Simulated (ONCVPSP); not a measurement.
**An ONCV potential for nickel, from input to tests**

Aim: build the potential from the settings below, then test how well it stands in for the atom: other configurations, scattering, ghost states and the plane-wave cutoff that it needs.

Program: ONCVPSP 4.0.1.1 (patched build). Reference atom: PBE, scalar-relativistic, spherical and spin-unpolarised. All values are calculated.

**1. The atom and the settings**

The settings as typed:

* element: nickel (Ni, Z = 28)
* type: optimised norm-conserving Vanderbilt (ONCV)
* frozen core: [Ne] 3s2
* valence charge: 16
* reference configuration: 3p6 3d8 4s2
* partial waves: 4s: rc 2.35 bohr, ncon 4, nbas 7, qcut 3 1/bohr, 1 projector; 3p: rc 0.95 bohr, ncon 5, nbas 9, qcut 13.8 1/bohr, 2 projectors, debl 2.8 Ha; 3d: rc 1.55 bohr, ncon 4, nbas 8, qcut 10.5 1/bohr, 1 projector; f scattering state at 0.04 Ha: rc 2.05 bohr, ncon 4, nbas 7, qcut 4.9 1/bohr, 1 projector
* local potential: polynomial inside 0.90 bohr (lpopt 5, dvloc0 6 Ha)
* core correction: Teter function, fcfact 3, rcfact 1.7

**2. The generation run**

Ni.dat reads:

```
# ATOM AND REFERENCE CONFIGURATION
# atsym  z   nc   nv     iexc    psfile
  Ni 28.00    4    3        4      upf
#
#   n    l    f
    1    0    2.00
    2    0    2.00
    2    1    6.00
    3    0    2.00
    3    1    6.00
    3    2    8.00
    4    0    2.00
#
# PSEUDOPOTENTIAL AND OPTIMIZATION
# lmax
    3
#
#   l,   rc,      ep,       ncon, nbas, qcut
    0    2.35    0.00    4    7    3.00
    1    0.95    0.00    5    9   13.80
    2    1.55    0.00    4    8   10.50
    3    2.05    0.04    4    7    4.90
#
# LOCAL POTENTIAL
# lloc, lpopt,  rc(5),   dvloc0
    4    5    0.90    6.00
#
# VANDERBILT-KLEINMAN-BYLANDER PROJECTORs
# l, nproj, debl
    0    1    2.30
    1    2    2.80
    2    1    1.90
    3    1    2.00
#
# MODEL CORE CHARGE
# icmod, fcfact, rcfact
    3    3.00    1.70
#
# LOG DERIVATIVE ANALYSIS
# epsh1, epsh2, depsh
   -4.00    5.00    0.02
#
# OUTPUT GRID
# rlmax, drl
    6.00    0.01
#
# TEST CONFIGURATIONS
# ncnf
    4
# nvcnf
#   n    l    f
    3
    3    1    6.00
    3    2    8.00
    4    0    1.00
#
    3
    3    1    6.00
    3    2    8.00
    4    0    0.00
#
    3
    3    1    6.00
    3    2    7.00
    4    0    0.00
#
    4
    3    1    6.00
    3    2    8.00
    4    0    0.00
    4    1    1.00
#
```

Run with:

```bash
$ oncvpsp.x < Ni.dat > Ni.out
```

What the program wrote to Ni.out (without the consistency checks and plot data):

```text
ONCVPSP  (Optimized Norm-Conservinng Vanderbilt PSeudopotential)
scalar-relativistic version 4.0.1.1, modified

#   n    l    f        energy (Ha)
    1    0    2.00    -3.0179302E+02
    2    0    2.00    -3.6081658E+01
    2    1    6.00    -3.1041524E+01
    3    0    2.00    -4.0813551E+00
    3    1    6.00    -2.6234603E+00
    3    2    8.00    -3.2611809E-01
    4    0    2.00    -2.0737762E-01

Reference configufation results
  iterations    31
  all-electron total energy (Ha)   -1.52053716D+03

Begin loop to  construct optimized pseudo wave functions
and semi-local pseudopoentials for all angular momenta

Calculating optimized projector #   1

 for l=   0

    Fraction of norm inside rc  0.393944
    Optimizing pswf for qcut=   3.00 a_B^-1,  ecut=   4.51 Ha
    Residual kinetic energy error=  1.02D-03 Ha

    Energy error per electron        Cutoff
         Ha          eV             Ha
         0.01000     0.27211        2.60
         0.00100     0.02721        4.54
         0.00010     0.00272       17.73
         0.00001     0.00027       22.28

   Wellstate for l =  1  n =  4
     eigenvalue =   0.1765
     asymptotic potential =   0.6765
     half-point radius =  3.6713

Calculating optimized projector #   1

 for l=   1

    Fraction of norm inside rc  0.749817
    Optimizing pswf for qcut=  13.81 a_B^-1,  ecut=  95.39 Ha
    Residual kinetic energy error=  1.53D-05 Ha

    Energy error per electron        Cutoff
         Ha          eV             Ha
         0.01000     0.27211       30.48
         0.00100     0.02721       63.43
         0.00010     0.00272       81.97
         0.00001     0.00027      121.66

Calculating optimized projector #   2

 for l=   1

    Fraction of norm inside rc  0.036052
    Optimizing pswf for qcut=  13.81 a_B^-1,  ecut=  95.39 Ha
    Residual kinetic energy error=  1.81D-06 Ha

    Energy error per electron        Cutoff
         Ha          eV             Ha
         0.01000     0.27211       22.79
         0.00100     0.02721       31.84
         0.00010     0.00272       66.61
         0.00001     0.00027       85.13

Calculating optimized projector #   1

 for l=   2

    Fraction of norm inside rc  0.848575
    Optimizing pswf for qcut=  10.51 a_B^-1,  ecut=  55.20 Ha
    Residual kinetic energy error=  2.35D-06 Ha

    Energy error per electron        Cutoff
         Ha          eV             Ha
         0.01000     0.27211       36.76
         0.00100     0.02721       43.30
         0.00010     0.00272       48.20
         0.00001     0.00027       52.62

   Wellstate for l =  3  n =  4
     eigenvalue =   0.0400
     asymptotic potential =   0.5400
     half-point radius = 61.3796

Calculating optimized projector #   1

 for l=   3

    Fraction of norm inside rc  0.000000
    Optimizing pswf for qcut=   4.89 a_B^-1,  ecut=  11.97 Ha
    Residual kinetic energy error=  1.48D-06 Ha

    Energy error per electron        Cutoff
         Ha          eV             Ha
         0.01000     0.27211        0.00
         0.00100     0.02721        0.05
         0.00010     0.00272        0.13
         0.00001     0.00027        0.36

Construct Vanderbilt / Kleinmman-Bylander projectors

B matrix Hermiticity error, ll=   1
   1   2    3.2485E-04

  Orthonormal projector coefficients  3.4066E+01 -2.4671E+00

Model core correction analysis
  based on d2Exc/dn_idn_j

d2excae - all-electron derivatives

   -3.883720D-02   -2.894607D-02   -2.235711D-03
   -2.894630D-02   -2.657990D-02   -6.554948D-03
   -2.235406D-03   -6.553522D-03   -3.205955D-02

d2excps - pseudofunction derivatives with no core correction

   -4.623896D-02   -3.270569D-02   -1.985622D-03
   -3.270600D-02   -3.008274D-02   -6.672952D-03
   -1.985299D-03   -6.671454D-03   -3.202601D-02

rms 2nd derivative error    3.257131E-03

rmatch, rhocmatch    0.4085   40.1540

Teter function model core charge with specified parameters

d2excps - pseudofunction derivatives with core correction

   -3.903340D-02   -3.033274D-02   -1.945207D-03
   -3.033280D-02   -2.921459D-02   -6.666170D-03
   -1.944880D-03   -6.664672D-03   -3.202571D-02

rms 2nd derivative error    1.106547E-03

Pseudoatom total energy -123.300892

Diagnostic tests using Vanderbilt-Kleinman-Bylander pseudopotentials
  1 or more projectors used as specified by nproj input data

   l    rcore       rmatch      e in        delta e   norm test  slope test

   0   2.3573929   2.4289685  -0.2073776  -0.0000007   0.9999998   1.0000106

   1   0.9552936   0.9842984  -2.6234603   0.0003524   1.0000930   1.0002823
   1   0.9552936   0.9842984   0.1765397   0.0006662   1.0005403   1.0005403

   2   1.5508626   1.5979501  -0.3261181  -0.0000022   0.9999967   1.0000065

   3   2.0543688   2.1167439   0.0400000   0.0000066   1.0000007   1.0000007

 Testing for bound ghosts
   n   l    E NL Schr. Eq   E Basis Diag.   E Cutoff

       0                       -2.417713     22.51  WARNING - GHOST(-)
   1   0       -0.207378       -0.204171     22.51

   2   1       -2.623108       -2.622291    433.09

   3   2       -0.326120       -0.324963    107.52

 Testing for highly-localized positive-energy ghosts
       l    <radius>/rc     E Basis Diag.   E Cutoff

Test configuration 0

   n   l     f        eae           eps        diff
   1   0  2.0000 -301.79302479
   2   0  2.0000  -36.08165790
   2   1  6.0000  -31.04152425
   3   0  2.0000   -4.08135507
   3   1  6.0000   -2.62346029   -2.62310790    3.52D-04
   3   2  8.0000   -0.32611809   -0.32612032   -2.23D-06
   4   0  2.0000   -0.20737762   -0.20737828   -6.58D-07

    Total energies and differences
      AE_ref= -1.52053716D+03  AE_tst= -1.52053716D+03  dif=  0.00D+00
      PS_ref= -1.23300892D+02  PS_tst= -1.23300892D+02  dif=  3.72D-12
      PSP excitation error= -3.72D-12

Test configuration 1

   n   l     f        eae           eps        diff
   1   0  2.0000 -302.12970706
   2   0  2.0000  -36.41105929
   2   1  6.0000  -31.37153017
   3   0  2.0000   -4.41610021
   3   1  6.0000   -2.95872329   -2.95611738    2.61D-03
   3   2  8.0000   -0.65871516   -0.65844284    2.72D-04
   4   0  1.0000   -0.48450941   -0.48464619   -1.37D-04

    Total energies and differences
      AE_ref= -1.52053716D+03  AE_tst= -1.52019455D+03  dif=  3.43D-01
      PS_ref= -1.23300892D+02  PS_tst= -1.22958202D+02  dif=  3.43D-01
      PSP excitation error= -7.96D-05

Test configuration 2

   n   l     f        eae           eps        diff
   1   0  2.0000 -302.52322818
   2   0  2.0000  -36.79354193
   2   1  6.0000  -31.75492161
   3   0  2.0000   -4.80484065
   3   1  6.0000   -3.34774717   -3.34231436    5.43D-03
   3   2  8.0000   -1.04241554   -1.04220278    2.13D-04

    Total energies and differences
      AE_ref= -1.52053716D+03  AE_tst= -1.51955692D+03  dif=  9.80D-01
      PS_ref= -1.23300892D+02  PS_tst= -1.22320102D+02  dif=  9.81D-01
      PSP excitation error= -5.49D-04

Test configuration 3

   n   l     f        eae           eps        diff
   1   0  2.0000 -303.27509033
   2   0  2.0000  -37.56643301
   2   1  6.0000  -32.52586860
   3   0  2.0000   -5.53382286
   3   1  6.0000   -4.06840434   -4.06815345    2.51D-04
   3   2  7.0000   -1.72953876   -1.72593140    3.61D-03

    Total energies and differences
      AE_ref= -1.52053716D+03  AE_tst= -1.51818005D+03  dif=  2.36D+00
      PS_ref= -1.23300892D+02  PS_tst= -1.20944451D+02  dif=  2.36D+00
      PSP excitation error=  6.74D-04

Test configuration 4

   n   l     f        eae           eps        diff
   1   0  2.0000 -302.19076081
   2   0  2.0000  -36.46852295
   2   1  6.0000  -31.42914470
   3   0  2.0000   -4.47709616
   3   1  6.0000   -3.01975227   -3.01438225    5.37D-03
   3   2  8.0000   -0.71735470   -0.71686615    4.89D-04
   4   1  1.0000   -0.30889214   -0.30879826    9.39D-05

    Total energies and differences
      AE_ref= -1.52053716D+03  AE_tst= -1.51998564D+03  dif=  5.52D-01
      PS_ref= -1.23300892D+02  PS_tst= -1.22748581D+02  dif=  5.52D-01
      PSP excitation error= -7.92D-04
```

Wall time 3 s (1 thread of AMD EPYC 9R45, shared host).

All-electron and pseudo partial waves u(r) = r·R(r), from the program's wave files:

```csv
r (bohr),4s AE,4s PS
0.118,0.1247,0.0150
0.235,0.1023,0.0322
0.353,-0.1102,0.0536
0.470,-0.2487,0.0799
0.588,-0.2706,0.1115
0.705,-0.2076,0.1476
0.822,-0.1003,0.1877
0.940,0.0234,0.2320
1.058,0.1455,0.2798
1.175,0.2557,0.3306
1.292,0.3513,0.3837
1.410,0.4320,0.4381
1.528,0.4971,0.4907
1.645,0.5478,0.5382
1.763,0.5863,0.5785
1.880,0.6136,0.6091
1.998,0.6317,0.6298
2.115,0.6416,0.6412
2.232,0.6448,0.6448
2.350,0.6423,0.6423
2.468,0.6351,0.6351
2.585,0.6240,0.6240
2.702,0.6099,0.6099
2.820,0.5931,0.5931
2.938,0.5744,0.5744
3.055,0.5544,0.5544
```

Densities times 4π (e/bohr³); a dash where the program caps the true core:

```csv
r (bohr),pseudo valence,true core,model core
0.118,4.803,–,109.9
0.353,33.72,87.71,52.07
0.588,45.1,10.98,10.27
0.822,25.29,3.819,0.5379
1.058,9.061,1.02,0.0002379
1.292,3.263,0.2458,0.0005261
1.528,1.446,0.05611,0.0001141
1.763,0.7675,0.01272,1.531e-06
1.998,0.4634,0.002885,3.286e-06
2.232,0.3017,0.0006611,0
2.468,0.2038,0.0001506,0
2.702,0.1411,3.491e-05,0
2.938,0.09835,8.076e-06,0
```

**3. Transferability, from the output's test configurations**

The tests as a table, with energies relative to 3p6 3d8 4s2.

```tsv
valence configuration	charge	ΔE all-electron (eV)	error AE − PS (meV)
3p6 3d8 4s1	+1	9.323	-2.2
3p6 3d8 4s0	+2	26.674	-15
3p6 3d7 4s0	+3	64.140	+18
3p6 3d8 4s0 4p1	+1	15.008	-22
```

**4. Logarithmic derivatives**

Taken from the files of the generation run. The phase is arctan(r·R′/R) of the radial function R, unwrapped, with energies in Ha. A pole is an energy at which the radial function vanishes at the test radius. The pseudo phase is shifted by a multiple of π to meet the all-electron one at the reference energy. Levels narrower than the energy grid can be missing from the poles. The last column is the largest difference on the grid between −0.5 and +0.5 Ha.

| channel | radius (bohr) | reference (Ha) | poles AE | poles PS | window around the reference with phases within 0.05 rad (Ha) | largest difference near zero (rad) |
| --- | --- | --- | --- | --- | --- | --- |
| s | 2.39 | -0.21 | 0.90 | -2.40, 0.86, 4.23 | -2.4 to 1.6 | 0.003 |
| p | 0.97 | -2.62 | 0.44 | 0.44 | the whole range | 0.000 |
| d | 1.57 | -0.33 | 0.10 | 0.11 | below 1.0 | 0.013 |
| f | 2.08 | 0.04 | 3.64 | 3.73 | below 4.8 | 0.000 |

Phases (rad) along the scan:

```csv
E (Ha),d AE,d PS,p AE,p PS
-3.98,1.284,1.285,-0.598,-0.597
-3.50,1.259,1.260,-0.866,-0.866
-3.02,1.226,1.228,-1.059,-1.059
-2.54,1.179,1.183,-1.197,-1.197
-2.06,1.108,1.114,-1.298,-1.298
-1.58,0.980,0.989,-1.375,-1.375
-1.10,0.659,0.676,-1.435,-1.435
-0.62,-0.477,-0.467,-1.485,-1.485
-0.14,-1.398,-1.396,-1.527,-1.527
0.34,-1.689,-1.676,-1.564,-1.564
0.82,-1.874,-1.839,-1.597,-1.597
1.30,-2.081,-1.998,-1.627,-1.627
1.78,-2.424,-2.217,-1.656,-1.656
2.26,-3.069,-2.589,-1.684,-1.684
2.74,-3.775,-3.189,-1.712,-1.712
3.22,-4.160,-3.766,-1.740,-1.740
3.70,-4.354,-4.105,-1.770,-1.770
4.18,-4.466,-4.291,-1.801,-1.801
4.66,-4.541,-4.404,-1.836,-1.836
```

**5. Plane-wave cutoff and ghosts**

Read off the output, the cutoffs (Ha) at which the residual kinetic energy of the hardest occupied pseudo-wave falls to 1 and 0.1 mHa per electron: 63 Ha and 82 Ha.

The program's own ghost test: GHOST(-) flagged for s at -65.8 eV; no localised positive-energy state flagged.

Cutoff (Ha) at which the first wave of each channel reaches a given error (Ha per electron):

```csv
error,s,p,d,f
1.0e-02,2.6,30.5,36.8,0.0
3.2e-03,3.6,36.7,40.4,0.0
1.0e-03,4.5,63.4,43.3,0.0
3.2e-04,9.2,73.8,45.9,0.1
1.0e-04,17.7,82.0,48.2,0.1
3.2e-05,20.3,89.6,50.6,0.2
1.0e-05,22.3,121.7,52.6,0.4
```

**6. Summary of results**

```
                                                quantity                         value
  cutoffs for 1 and 0.1 mHa per electron, occupied waves               63 Ha and 82 Ha
                                            bound ghosts                s at -65.79 eV
                                          GHOST(+) flags            none at low energy
                            largest test error (AE − PS)  -22 meV, for 3p6 3d8 4s0 4p1
largest phase difference near zero energy, channels read                     0.013 rad
 rms error of d²Exc/dn², without and with the model core             3.26 and 1.11 mHa
```

In words: It has a bound ghost (s), a state that the atom doesn't have, and that rules the file out. By total energies transferability is good: the largest error is 22 meV on 15.0 eV, for 3p6 3d8 4s0 4p1. Atomic tests can pass in spite of a ghost, since they solve only for the levels asked. It counts as hard, with 63 Ha needed at the looser tolerance. At the looser tolerance the 3p wave is the slowest; 3d needs 43 Ha. Near zero energy the phases of the channels with partial waves agree within 0.013 rad. The pseudo curves have a pole with no partner nearby in the atom's: s at -2.40 Ha. These are tests on the free atom; a crystal test is still owed.
